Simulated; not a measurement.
# ScF3: the cost of one run

Computed with an electronic-structure code (DFT PBEsol, scalar-relativistic, unless a step's input says otherwise).

**1. Starting point**

It takes space group R32 (No. 155, trigonal). Conventional cell: a = 5.667 Å, b = 5.667 Å, c = 7.018 Å, α = 90.00°, β = 90.00°, γ = 120.00°. Around Sc (site symmetry 32) lie 6 F at 2.54 Å. F (site symmetry 2) has 4 F at 2.21 to 2.57 Å and 2 Sc at 2.54 Å in its first shell of neighbours.

Structure file:

```cif
data_structure
_symmetry_space_group_name_H-M 'P 1'
_symmetry_Int_Tables_number 1
_cell_length_a 4.0220
_cell_length_b 4.0220
_cell_length_c 4.0220
_cell_angle_alpha 89.575
_cell_angle_beta 89.575
_cell_angle_gamma 89.575
_cell_volume 65.06
loop_
_atom_site_label
_atom_site_type_symbol
_atom_site_fract_x
_atom_site_fract_y
_atom_site_fract_z
_atom_site_occupancy
Sc1 Sc 0.00000 0.00000 0.00000 1
F1 F 0.50000 0.27500 0.72500 1
F2 F 0.72500 0.50000 0.27500 1
F3 F 0.27500 0.72500 0.50000 1
```

Atoms are numbered in the order of the input: Sc1, F2, F3, F4.

**2. Volume × 0.96, LAPW**

Input file input.yaml:

```yaml
crystal:
  lattice:
    - [2.7951233064, 1.6137651933, 2.30764635]
    - [-2.7951233064, 1.6137651933, 2.30764635]
    - [0.0, -3.2275303866, 2.30764635]
  atoms:
    - { symbol: Sc, position: [0.0, 0.0, 0.0] }
    - { symbol: F, position: [0.5, 0.275, 0.725] }
    - { symbol: F, position: [0.725, 0.5, 0.275] }
    - { symbol: F, position: [0.275, 0.725, 0.5] }
kpoints:
  mp_grid: { grid: [8, 8, 8] }
  band_path:
    path:
      - [0.0, 0.0, 0.0]
      - [0.5, 0.5, 0.5]
      - [0.5073083192, 0.4926916808, 0.5]
      - [0.5, -0.4926916808, 0.4926916808]
      - [0.5, 0.0, 0.0]
      - [0.0, 0.0, 0.0]
      - [0.4963458404, -0.4963458404, 0.0]
      - [0.5036541596, 0.0, 0.4963458404]
      - [0.5, 0.0, 0.5]
    npoints: 5
scf:
  occupations: { method: fermi_dirac, width: 0.01 }
hamiltonian:
  xc: pbesol
  pseudopotentials: { kind: all_electron, lapw: { basis_error: 0.0005 } }
output:
  forces: true
  stress: true
  eigenvalues: true
```

On the command line:

```console
$ dft run input.yaml --threads 1 --pin off --max-ram 4096MiB --backend cpu --events-out ev --progress --plain --runs-dir out
```

What time and memory should one allow on 1 thread of Arm Neoverse V1, shared host?

About 74 s, with a peak of 0.43 GiB.
